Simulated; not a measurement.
# Ta2CN: from a guess to a relaxed structure, part 3 of 4

Where does this trial cell of Ta2CN go when cell and atoms are let free, and does the end survive a random kick?

DFT PBE, scalar-relativistic, plane waves, PAW.

### 6 Full relaxation

The end of the coarse run is made exact in the group found at a tolerance of 0.06 Å and reduced to its primitive cell, now 4 atoms.

File input.yaml:

```yaml
crystal:
  lattice:
    - [3.9208335238, 0.0, 0.0]
    - [0.0, 3.9208335238, 0.0]
    - [0.0, 0.0, 2.7638068795]
  atoms:
    - { symbol: Ta, position: [0.0, 0.5, 0.0] }
    - { symbol: Ta, position: [0.5, 0.0, 0.0] }
    - { symbol: C, position: [0.5, 0.5, 0.5] }
    - { symbol: "N", position: [0.0, 0.0, 0.5] }
basis:
  ecutwfc: 420
kpoints:
  mp_grid: { grid: [12, 12, 16] }
hamiltonian:
  xc: pbe
scf:
  occupations: { method: gaussian, width: 0.1 }
output:
  forces: true
  stress: true
  eigenvalues: true
  write_density: true
  write_potential: true
  elf: true
  volumetric_format: npy
relax:
  adjacent_minimum: "off"
  f_tol: 0.01
  max_steps: 80
  cell: { stress_tol: 0.05 }
```

Launch:

```bash
$ dft run input.yaml --threads 1 --pin off --max-ram 2560MiB --backend cpu --events-out ev --progress --plain --runs-dir out
```

The log of the run:

```text
Warning: RAYON_NUM_THREADS=1 ignored (pool sized by the plan → 1); use --threads N
Engine: dft, x86_64-unknown-linux-gnu
Pseudopotentials: kind: paw
Pseudopotential: Ta, paw, valence charge 13, recommended cutoff 420 eV (normal), Ta.paw
Pseudopotential: C, paw, valence charge 4, recommended cutoff 420 eV (normal), C.paw
Pseudopotential: N, paw, valence charge 5, recommended cutoff 420 eV (normal), N.paw
Functional definition: PBE
  parameter kappa = 0.804
  parameter beta = 0.06672455060314922
  exchange = pbe_x(kappa = kappa, mu = beta*pi^2/3)
  correlation = pbe_c(beta = beta)
Crystal: 4 atoms, lattice volume = 42.488 Å³
Basis set: ecut = 420 eV, 825 PW (Γ), exchange–correlation on 54×54×40 points (8 copies of the dense FFT grid, shifted against one another)
Bands: 22, of which v1, the nominal top of the filled ones, is band 18 counted from 1 (17 counted from 0)
Symmetry: 16 space group operations
Space group: P4/mmm (ITA 123), of the structure as read, at distance tolerance 3.5e-5 Å
k-points: 252 of 2304
Non-local potential: Ta, projectors of the file, l = 0: 3, l = 1: 2, l = 2: 2, l = 3: 1
Non-local potential: C, projectors of the file, l = 0: 2, l = 1: 2, l = 2: 1
Non-local potential: N, projectors of the file, l = 0: 2, l = 1: 2, l = 2: 1
PAW form: soft (Blöchl's): semilocal exchange-correlation on the pseudo side does not see the compensation charge
PAW one-centre angular grid: Ta, 590 points (default); XC on 64 Gauss nodes
PAW one-centre angular grid: C, 110 points (default); XC on 64 Gauss nodes
PAW one-centre angular grid: N, 110 points (default); XC on 64 Gauss nodes
Initial density: superposition of atomic densities (neutral atoms: chi_scale 0, normalization atom), corrected by the library's trained network
Initial wavefunctions: pseudopotential atomic-orbital guess
Functional: x = pbe(κ = 0.804, μ = 0.2195149727645171), c = pbe(β = 0.06672455060314922)
SCF iter   1: F=—  HF=-20499.518669 eV  |F-HF|=—  |Δ(HF+E_count)|=         —  Δρ=1.12e-2  dr2=6.12e-2  ethr=1.77e-3  ⟨swp⟩=5.0  Hψ=24216  notcnv=0
preconditioner: auto → Kerker (q_TF=auto, 2.642 Å⁻¹)  [metal: Δε(μ)=0.005 eV  Ē_g=8.533 eV  σ=0.100 eV  W_gap=0.03  n_scr=10 (ndim 8)  ℏωp=24.8 eV  f_vac=0.000  D(μ)=1.16/eV (n_scr^D=4)]
SCF iter   2: F=—  HF=-20499.507452 eV  |F-HF|=—  |Δ(HF+E_count)|=   1.12e-2  Δρ=5.67e-3  dr2=7.56e-3  ethr=1.75e-4  ⟨swp⟩=1.1  Hψ=7596  notcnv=0  defer=4
SCF iter   3: F=—  HF=-20499.506417 eV  |F-HF|=—  |Δ(HF+E_count)|=   1.03e-3  Δρ=2.53e-3  dr2=1.94e-3  ethr=2.16e-5  ⟨swp⟩=1.0  Hψ=5470  notcnv=0  defer=4
SCF iter   4: F=—  HF=-20499.506099 eV  |F-HF|=—  |Δ(HF+E_count)|=   3.18e-4  Δρ=3.67e-4  dr2=3.27e-5  ethr=5.53e-6  ⟨swp⟩=2.1  Hψ=6997  notcnv=0  defer=4
SCF iter   5: F=—  HF=-20499.506090 eV  |F-HF|=—  |Δ(HF+E_count)|=   8.84e-6  Δρ=1.24e-4  dr2=4.84e-6  ethr=9.35e-8  ⟨swp⟩=2.0  Hψ=7731  notcnv=0  defer=4
SCF iter   6: F=—  HF=-20499.506090 eV  |F-HF|=—  |Δ(HF+E_count)|=   1.67e-7  Δρ=2.16e-5  dr2=2.65e-7  ethr=1.38e-8  ⟨swp⟩=2.3  Hψ=7279  notcnv=0  defer=4
SCF iter   7: F=-20499.506090 eV  HF=-20499.506090 eV  |F-HF|=8.12e-9  |Δ(HF+E_count)|=   3.78e-8  Δρ=3.85e-6  dr2=1.19e-8  ethr=2.86e-10  ⟨swp⟩=10.0  Hψ=35118  notcnv=0
SCF 1 converged in 7 iterations: F = -20499.506090 eV  dr2 = 1.19e-8
relax step   1: F+E_penalty+E_count = -20499.50609024 eV  Δ(F+E_penalty+E_count) = +0.000e0 eV  max|allowed force component| = 4.206e-29 eV/Å  Δτ_max = 0.0000 Å  P = +0.229 GPa  Ω = 42.488 Å³  (7 SCF iters, dr2 threshold 1.00e-7 eV, accepted)
Crystal: 4 atoms, lattice volume = 42.540 Å³
Basis set: ecut = 420 eV, 841 PW (Γ), exchange–correlation on 54×54×40 points (8 copies of the dense FFT grid, shifted against one another)
Initial density: handed on by an earlier stage of this run
Initial wavefunctions: those handed on with the density
iter 1 solved again at ethr=5.26e-6 eV; its pass at ethr=3.10e-3 eV (dr2=1.84e-3 eV) is discarded
SCF iter   1: F=—  HF=-20499.503782 eV  |F-HF|=—  |Δ(HF+E_count)|=         —  Δρ=2.08e-3  dr2=2.05e-3  ethr=5.26e-6  ⟨swp⟩=2.0  Hψ=33924  notcnv=0
preconditioner: auto → Kerker (q_TF=auto, 2.641 Å⁻¹)  [metal: Δε(μ)=0.007 eV  Ē_g=8.456 eV  σ=0.100 eV  W_gap=0.04  n_scr=10 (ndim 8)  ℏωp=24.8 eV  f_vac=0.000  D(μ)=1.25/eV (n_scr^D=10)]
SCF iter   2: F=—  HF=-20499.503349 eV  |F-HF|=—  |Δ(HF+E_count)|=   4.33e-4  Δρ=1.11e-3  dr2=5.69e-4  ethr=5.26e-6  ⟨swp⟩=1.6  Hψ=5792  notcnv=0
SCF iter   3: F=—  HF=-20499.503158 eV  |F-HF|=—  |Δ(HF+E_count)|=   1.92e-4  Δρ=2.54e-4  dr2=4.53e-5  ethr=1.62e-6  ⟨swp⟩=2.3  Hψ=8641  notcnv=0
SCF iter   4: F=—  HF=-20499.503127 eV  |F-HF|=—  |Δ(HF+E_count)|=   3.03e-5  Δρ=7.24e-5  dr2=1.83e-6  ethr=1.30e-7  ⟨swp⟩=2.0  Hψ=7574  notcnv=0
SCF iter   5: F=-20499.503127 eV  HF=-20499.503127 eV  |F-HF|=2.25e-7  |Δ(HF+E_count)|=   2.54e-7  Δρ=2.41e-5  dr2=2.81e-7  ethr=1.14e-9  ⟨swp⟩=10.3  Hψ=41513  notcnv=0
SCF 2 converged in 5 iterations: F = -20499.503127 eV  dr2 = 2.81e-7
relax step   2: F+E_penalty+E_count = -20499.50312693 eV  Δ(F+E_penalty+E_count) = +2.963e-3 eV  max|allowed force component| = 1.183e-30 eV/Å  Δτ_max = 0.0000 Å  P = -0.115 GPa  Ω = 42.540 Å³  energy of the carried Pulay correction = -1.142e-4 eV  (5 SCF iters, dr2 threshold 4.00e-7 eV, rejected (line search))
Crystal: 4 atoms, lattice volume = 42.518 Å³
iter 1 solved again at ethr=2.56e-6 eV; its pass at ethr=3.10e-3 eV (dr2=8.96e-4 eV) is discarded
SCF iter   1: F=—  HF=-20499.506795 eV  |F-HF|=—  |Δ(HF+E_count)|=         —  Δρ=1.53e-3  dr2=1.08e-3  ethr=2.56e-6  ⟨swp⟩=1.9  Hψ=33227  notcnv=0
preconditioner: auto → Kerker (q_TF=auto, 2.641 Å⁻¹)  [metal: Δε(μ)=0.015 eV  Ē_g=8.459 eV  σ=0.100 eV  W_gap=0.08  n_scr=10 (ndim 8)  ℏωp=24.8 eV  f_vac=0.000  D(μ)=1.16/eV (n_scr^D=4)]
SCF iter   2: F=—  HF=-20499.506568 eV  |F-HF|=—  |Δ(HF+E_count)|=   2.28e-4  Δρ=8.24e-4  dr2=3.10e-4  ethr=2.56e-6  ⟨swp⟩=1.6  Hψ=5815  notcnv=0
SCF iter   3: F=—  HF=-20499.506461 eV  |F-HF|=—  |Δ(HF+E_count)|=   1.06e-4  Δρ=1.93e-4  dr2=2.49e-5  ethr=8.84e-7  ⟨swp⟩=2.3  Hψ=8725  notcnv=0
SCF iter   4: F=—  HF=-20499.506442 eV  |F-HF|=—  |Δ(HF+E_count)|=   1.89e-5  Δρ=5.48e-5  dr2=9.99e-7  ethr=7.12e-8  ⟨swp⟩=2.0  Hψ=7542  notcnv=0
SCF iter   5: F=—  HF=-20499.506443 eV  |F-HF|=—  |Δ(HF+E_count)|=   4.39e-7  Δρ=2.24e-5  dr2=2.38e-7  ethr=2.85e-9  ⟨swp⟩=2.0  Hψ=7885  notcnv=0
SCF iter   6: F=—  HF=-20499.506443 eV  |F-HF|=—  |Δ(HF+E_count)|=   4.36e-8  Δρ=6.05e-6  dr2=9.79e-9  ethr=6.81e-10  ⟨swp⟩=2.0  Hψ=7705  notcnv=0
SCF iter   7: F=—  HF=-20499.506443 eV  |F-HF|=—  |Δ(HF+E_count)|=  6.91e-11  Δρ=1.28e-6  dr2=1.22e-9  ethr=2.80e-11  ⟨swp⟩=2.0  Hψ=7839  notcnv=0
SCF iter   8: F=-20499.506443 eV  HF=-20499.506443 eV  |F-HF|=7.28e-12  |Δ(HF+E_count)|=  2.58e-10  Δρ=1.78e-7  dr2=2.28e-11  ethr=1.00e-12  ⟨swp⟩=4.8  Hψ=27990  notcnv=0
SCF 3 converged in 8 iterations: F = -20499.506443 eV  dr2 = 2.28e-11
relax step   3: F+E_penalty+E_count = -20499.50644255 eV  Δ(F+E_penalty+E_count) = -3.523e-4 eV  max|allowed force component| = 1.344e-30 eV/Å  Δτ_max = 0.0000 Å  P = +0.013 GPa  Ω = 42.518 Å³  energy of the carried Pulay correction = -6.589e-5 eV  (8 SCF iters, accepted)
Initial wavefunctions: pseudopotential atomic-orbital guess (no wavefunctions were taken with the density)
iter 1 solved again at ethr=1.59e-8 eV; its pass at ethr=3.10e-3 eV (dr2=5.56e-6 eV) is discarded
SCF iter   1: F=—  HF=-20499.506495 eV  |F-HF|=—  |Δ(HF+E_count)|=         —  Δρ=1.55e-4  dr2=2.12e-7  ethr=1.59e-8  ⟨swp⟩=3.6  Hψ=41402  notcnv=0
preconditioner: auto → Kerker (q_TF=auto, 2.641 Å⁻¹)  [metal: Δε(μ)=0.025 eV  Ē_g=8.458 eV  σ=0.100 eV  W_gap=0.14  n_scr=10 (ndim 8)  ℏωp=24.8 eV  f_vac=0.000  D(μ)=1.18/eV (n_scr^D=4)]
SCF iter   2: F=—  HF=-20499.506497 eV  |F-HF|=—  |Δ(HF+E_count)|=   2.27e-6  Δρ=7.86e-5  dr2=5.45e-8  ethr=6.05e-10  ⟨swp⟩=1.7  Hψ=6621  notcnv=0
SCF iter   3: F=—  HF=-20499.506502 eV  |F-HF|=—  |Δ(HF+E_count)|=   5.10e-6  Δρ=1.02e-6  dr2=3.18e-10  ethr=1.56e-10  ⟨swp⟩=1.0  Hψ=5544  notcnv=0
SCF iter   4: F=-20499.506502 eV  HF=-20499.506502 eV  |F-HF|=3.64e-12  |Δ(HF+E_count)|=  1.82e-11  Δρ=2.36e-7  dr2=8.27e-12  ethr=1.00e-12  ⟨swp⟩=6.7  Hψ=26893  notcnv=0
SCF 4 converged in 4 iterations: F = -20499.506502 eV  dr2 = 8.27e-12
relax step   4: F+E_penalty+E_count = -20499.50650211 eV  Δ(F+E_penalty+E_count) = -5.956e-5 eV  max|allowed force component| = 2.169e-30 eV/Å  Δτ_max = 0.0000 Å  P = +0.015 GPa  Ω = 42.518 Å³  stress off target by 2.26e-2 GPa  SCF on the basis re-selected at this cell (its energy is not comparable with the rows above)  (4 SCF iters)
basis re-selected at this cell: Δ(F+E_penalty+E_count) = -5.956e-5 eV, ΔP = +0.002 GPa vs the last step (what re-selecting the basis moved, of the pressure what is left beyond the Pulay correction that the steps carried, after the strain that the cell walked since its last selection, with what the two solves' SCF thresholds leave and, on support functions, any second-order correction that the steps lacked; it is no measure of the basis error at this ecutwfc). This SCF's stress stands 2.26e-2 GPa from its target on what of the cell is left free (relax.cell.stress_tol is 5.00e-2 GPa) and its largest allowed force component is 2.17e-30 eV/Å (relax.f_tol is 1.00e-2 eV/Å): within both
SCF converged after 4 iterations
Free energy (F): -20499.506502 eV
Harris-Foulkes:  -20499.506502 eV  (|F-HF|=3.64e-12)
Internal energy: -20499.500595 eV  (E = F + TS)
E sigma→0 (E₀):  -20499.503549 eV
Entropy (-TS):   -0.005907 eV (-1.477 meV/atom)
Fermi energy:    19.949534 eV
--- Per-component energies (eV) ---
  E_band       = -89.026151
  E_kinetic    = 954.585806
  E_local      = -1070.299140  (includes V_loc(G=0)·N_el)
  E_nonlocal   = 102.093826
  E_hartree    = 361.930212
  E_xc         = -547.402137
  E_vxc        = -547.361932  (∫ρ·V_xc dr)
  E_paw        = -17019.684980  (= ΣΔE_a)
  E_vpaw       = -251.905527  (= ΣTr[D̂ρ^β])
  E_aug_tail   = 0.000431  (compensation charges beyond the density's cutoff)
  E_ewald      = -3280.724613
  E_smearing   = -0.005907  (= −TS)
  E_closure    = -0.000000  (closes the sum)
  Σ components = -20499.506502   (vs F -20499.506502, Δ=0.00e0)
--- Forces (eV/Å), atoms counted from 1 ---
  atom   1  Ta     0.00000000    -0.00000000     0.00000000
  atom   2  Ta    -0.00000000    -0.00000000     0.00000000
  atom   3  C     -0.00000000    -0.00000000     0.00000000
  atom   4  N     -0.00000000     0.00000000     0.00000000
  max |Σ_I F_I| component: 3.94e-30 eV/Å
--- Stress (GPa, compression-positive) ---
        0.022575       0.000000      -0.000000
        0.000000       0.022575      -0.000000
       -0.000000      -0.000000      -0.000061
  P = ⅓ Tr σ = 0.0150 GPa (0.150 kbar)
--- Band table (eV; the first three rows and the last of 252) ---
  k-point 0: bands = ["-47.9563", "-47.8052", "-14.9951", "-14.9951", "-14.0211", "-14.0211", "-13.9905", "-13.7823", "3.6624", "7.8317", "15.7944", "15.7944", "16.4807", "16.4866", "17.4763", "18.7362", "19.8842", "19.8842", "21.6293", "21.9042", "21.9042", "22.1862"]
  k-point 1: bands = ["-47.9532", "-47.8023", "-14.9887", "-14.9887", "-14.0404", "-14.0167", "-14.0167", "-13.8252", "3.7356", "7.9029", "15.6181", "15.6181", "16.4315", "16.5194", "17.7004", "18.5026", "19.7256", "19.7256", "21.1111", "22.1541", "22.1541", "22.7947"]
  k-point 2: bands = ["-47.9444", "-47.7940", "-14.9703", "-14.9703", "-14.1806", "-14.0040", "-14.0040", "-13.9457", "3.9479", "8.1146", "15.1631", "15.1631", "16.0721", "16.6319", "18.0972", "18.3621", "19.3489", "19.3489", "20.5164", "22.7670", "22.7670", "23.7345"]
  k-point 251: bands = ["-47.8003", "-47.8003", "-15.0665", "-14.9983", "-14.9983", "-14.8928", "-13.9036", "-13.7235", "5.0810", "8.9779", "15.1986", "15.8467", "15.8467", "16.7641", "17.5114", "17.5114", "20.6837", "20.6837", "21.7182", "21.7771", "21.7868", "21.8206"]
--- Relaxed structure (3 steps of the walk, 2 accepted, 1 SCFs on fresh bases) ---
  F+E_penalty+E_count = -20499.50650211 eV   max|allowed force component| = 2.169e-30 eV/Å   (the final SCF, on the basis selected at the relaxed cell)
  cell:  # Å, volume = 42.5183 Å³
    - [3.9249897667154907, -1.6906514672742067e-35, 6.762605869096827e-35]
    - [-1.6906514672742067e-35, 3.9249897667154907, 5.410084695277461e-35]
    - [6.673772583116282e-35, 3.813584333209304e-35, 2.7599374422892184]
  atoms:
    - { symbol: Ta, position: [-6.885073697408749e-36, 0.5, 0.0] }
    - { symbol: Ta, position: [0.5, -5.996145175187284e-38, 2.6727647100921956e-51] }
    - { symbol: C, position: [0.5, 0.5, 0.5] }
    - { symbol: N, position: [6.396387865630987e-36, 8.394603245262218e-38, 0.5] }
```

Wall time 1.9 min (1 thread of AMD EPYC (Zen 3), shared host); peak memory 0.51 GiB.

The steps of the relaxation:

| step | energy from step 1 (eV/cell) | largest force component (eV/Å) | pressure (GPa) | volume (Å³) |
| --- | --- | --- | --- | --- |
| 1 | 0.0000 | 0.0000 | 0.23 | 42.49 |
| 2 | 0.0030 | 0.0000 | -0.11 | 42.54 |
| 3 | -0.0004 | 0.0000 | 0.01 | 42.52 |
| 4 | -0.0004 | 0.0000 | 0.02 | 42.52 |

Step 1 is the start. Step 4 repeats the geometry before it on a plane-wave basis chosen anew for that cell, so its energy need not be comparable with the rows above. Step 2 was tried and not accepted.

|  | before | after | change |
| --- | --- | --- | --- |
| a (Å) | 3.921 | 3.925 | +0.1 % |
| b (Å) | 3.921 | 3.925 | +0.1 % |
| c (Å) | 2.764 | 2.760 | -0.1 % |
| volume (Å³/atom) | 10.62 | 10.63 | +0.1 % |
| shortest distance (Å) | 2.399 | 2.399 | 0.0 % |
| space group (0.01 Å) | P4/mmm | P4/mmm | same |

Forces and stress were held to the start's 16 operations: a distortion of lower symmetry was not tested.

Density in a lattice plane of the grid's cell (edges 3.92 and 2.76 Å, at 0.000 of the third edge), which holds Ta and N.

Values in e/Å³, 8 rows by 12 columns:
```
0.37 0.34 0.31 0.48 2.08 4.05 4.40 4.05 2.08 0.48 0.31 0.34
1.21 0.93 0.55 0.38 0.80 2.00 2.79 2.00 0.80 0.38 0.55 0.93
3.07 2.32 1.03 0.42 0.34 0.52 0.70 0.52 0.34 0.42 1.03 2.32
3.49 3.14 1.39 0.47 0.30 0.32 0.38 0.32 0.30 0.47 1.39 3.14
3.07 2.32 1.03 0.42 0.34 0.52 0.70 0.52 0.34 0.42 1.03 2.32
1.21 0.93 0.55 0.38 0.80 2.00 2.79 2.00 0.80 0.38 0.55 0.93
0.37 0.34 0.31 0.48 2.08 4.05 4.40 4.05 2.08 0.48 0.31 0.34
0.20 0.21 0.25 0.62 2.92 4.29 3.07 4.29 2.92 0.62 0.25 0.21
```
Columns run along the first of these edges and rows up along the second, over one cell in 12 and 8 even steps from the bottom left corner. Atoms in the plane (fractional): Ta at (0.50, 1.00), N at (0.00, 0.50).

ELF in the same plane.

Values, 8 rows by 12 columns:
```
0.42 0.37 0.22 0.14 0.56 0.63 0.45 0.63 0.56 0.14 0.22 0.37
0.76 0.76 0.58 0.17 0.25 0.60 0.73 0.60 0.25 0.17 0.58 0.76
0.51 0.72 0.79 0.44 0.17 0.27 0.40 0.27 0.17 0.44 0.79 0.72
0.01 0.47 0.80 0.57 0.27 0.32 0.39 0.32 0.27 0.57 0.80 0.47
0.51 0.72 0.79 0.44 0.17 0.27 0.40 0.27 0.17 0.44 0.79 0.72
0.76 0.76 0.58 0.17 0.25 0.60 0.73 0.60 0.25 0.17 0.58 0.76
0.42 0.37 0.22 0.14 0.56 0.63 0.45 0.63 0.56 0.14 0.22 0.37
0.11 0.12 0.11 0.23 0.68 0.40 0.00 0.40 0.68 0.23 0.11 0.12
```
Columns run along the first of these edges and rows up along the second, over one cell in 12 and 8 even steps from the bottom left corner. Atoms in the plane (fractional): Ta at (0.50, 1.00), N at (0.00, 0.50).

Both are smooth fields of the valence electrons: close to the nuclei they are not physical.

Outside the cores ELF peaks at 0.82 in the shell around N, 0.7 Å from N; 0.80 in the shell around C, 0.7 Å from C; 0.79 beside C, off the lines to its neighbours, 0.8 Å from C.

### 7 Kick test: the unmoved cell on a coarse mesh

File input.yaml:

```yaml
crystal:
  lattice:
    - [0.0, 0.0, 2.7599374423]
    - [3.9249897667, 0.0, 0.0]
    - [0.0, 7.8499795334, 0.0]
  atoms:
    - { symbol: Ta, position: [1.0, 0.0, 0.25] }
    - { symbol: Ta, position: [0.0, 0.0, 0.75] }
    - { symbol: Ta, position: [0.0, 0.5, 0.5] }
    - { symbol: Ta, position: [0.0, 0.5, 0.0] }
    - { symbol: C, position: [0.5, 0.5, 0.25] }
    - { symbol: C, position: [0.5, 0.5, 0.75] }
    - { symbol: "N", position: [0.5, 0.0, 0.0] }
    - { symbol: "N", position: [0.5, 0.0, 0.5] }
basis:
  ecutwfc: 420
kpoints:
  mp_grid: { grid: [8, 6, 4] }
hamiltonian:
  xc: pbe
scf:
  occupations: { method: gaussian, width: 0.2 }
  lower_state_search: "off"
output:
  forces: true
  stress: true
  eigenvalues: true
```

Launch:

```bash
$ dft run input.yaml --threads 1 --pin off --max-ram 2560MiB --backend cpu --events-out ev --progress --plain --runs-dir out
```

The log of the run (excerpt; [...] marks lines left out):

```text
[...]
SCF converged after 7 iterations
Free energy (F): -40999.060531 eV
[...]
E sigma→0 (E₀):  -40999.042306 eV
Entropy (-TS):   -0.036450 eV (-4.556 meV/atom)
Fermi energy:    20.022111 eV
[...]
--- Forces (eV/Å), atoms counted from 1 ---
  atom   1  Ta     0.00000000     0.00000000     0.00000000
  atom   2  Ta     0.00000000     0.00000000     0.00000000
  atom   3  Ta    -0.00000000     0.00000000     0.00000000
[...]
  atom   5  C      0.00000000     0.00000000     0.00000000
  atom   6  C      0.00000000     0.00000000     0.00000000
  atom   7  N      0.00000000     0.00000000    -0.00000000
  atom   8  N      0.00000000     0.00000000     0.00000000
[...]
--- Stress (GPa, compression-positive) ---
        0.316714       0.000000       0.000000
        0.000000       0.124792       0.000000
        0.000000       0.000000      -0.830231
  P = ⅓ Tr σ = -0.1296 GPa (-1.296 kbar)
--- Band table (eV; the first three rows and the last of 60) ---
[...]
```

Run time: 18 s. Hardware: 1 thread of AMD EPYC (Zen 3), shared host; peak memory 0.47 GiB.

The cell holds 8 atoms, 2 times the relaxed one.

(Part 3 of 4 ends here.)
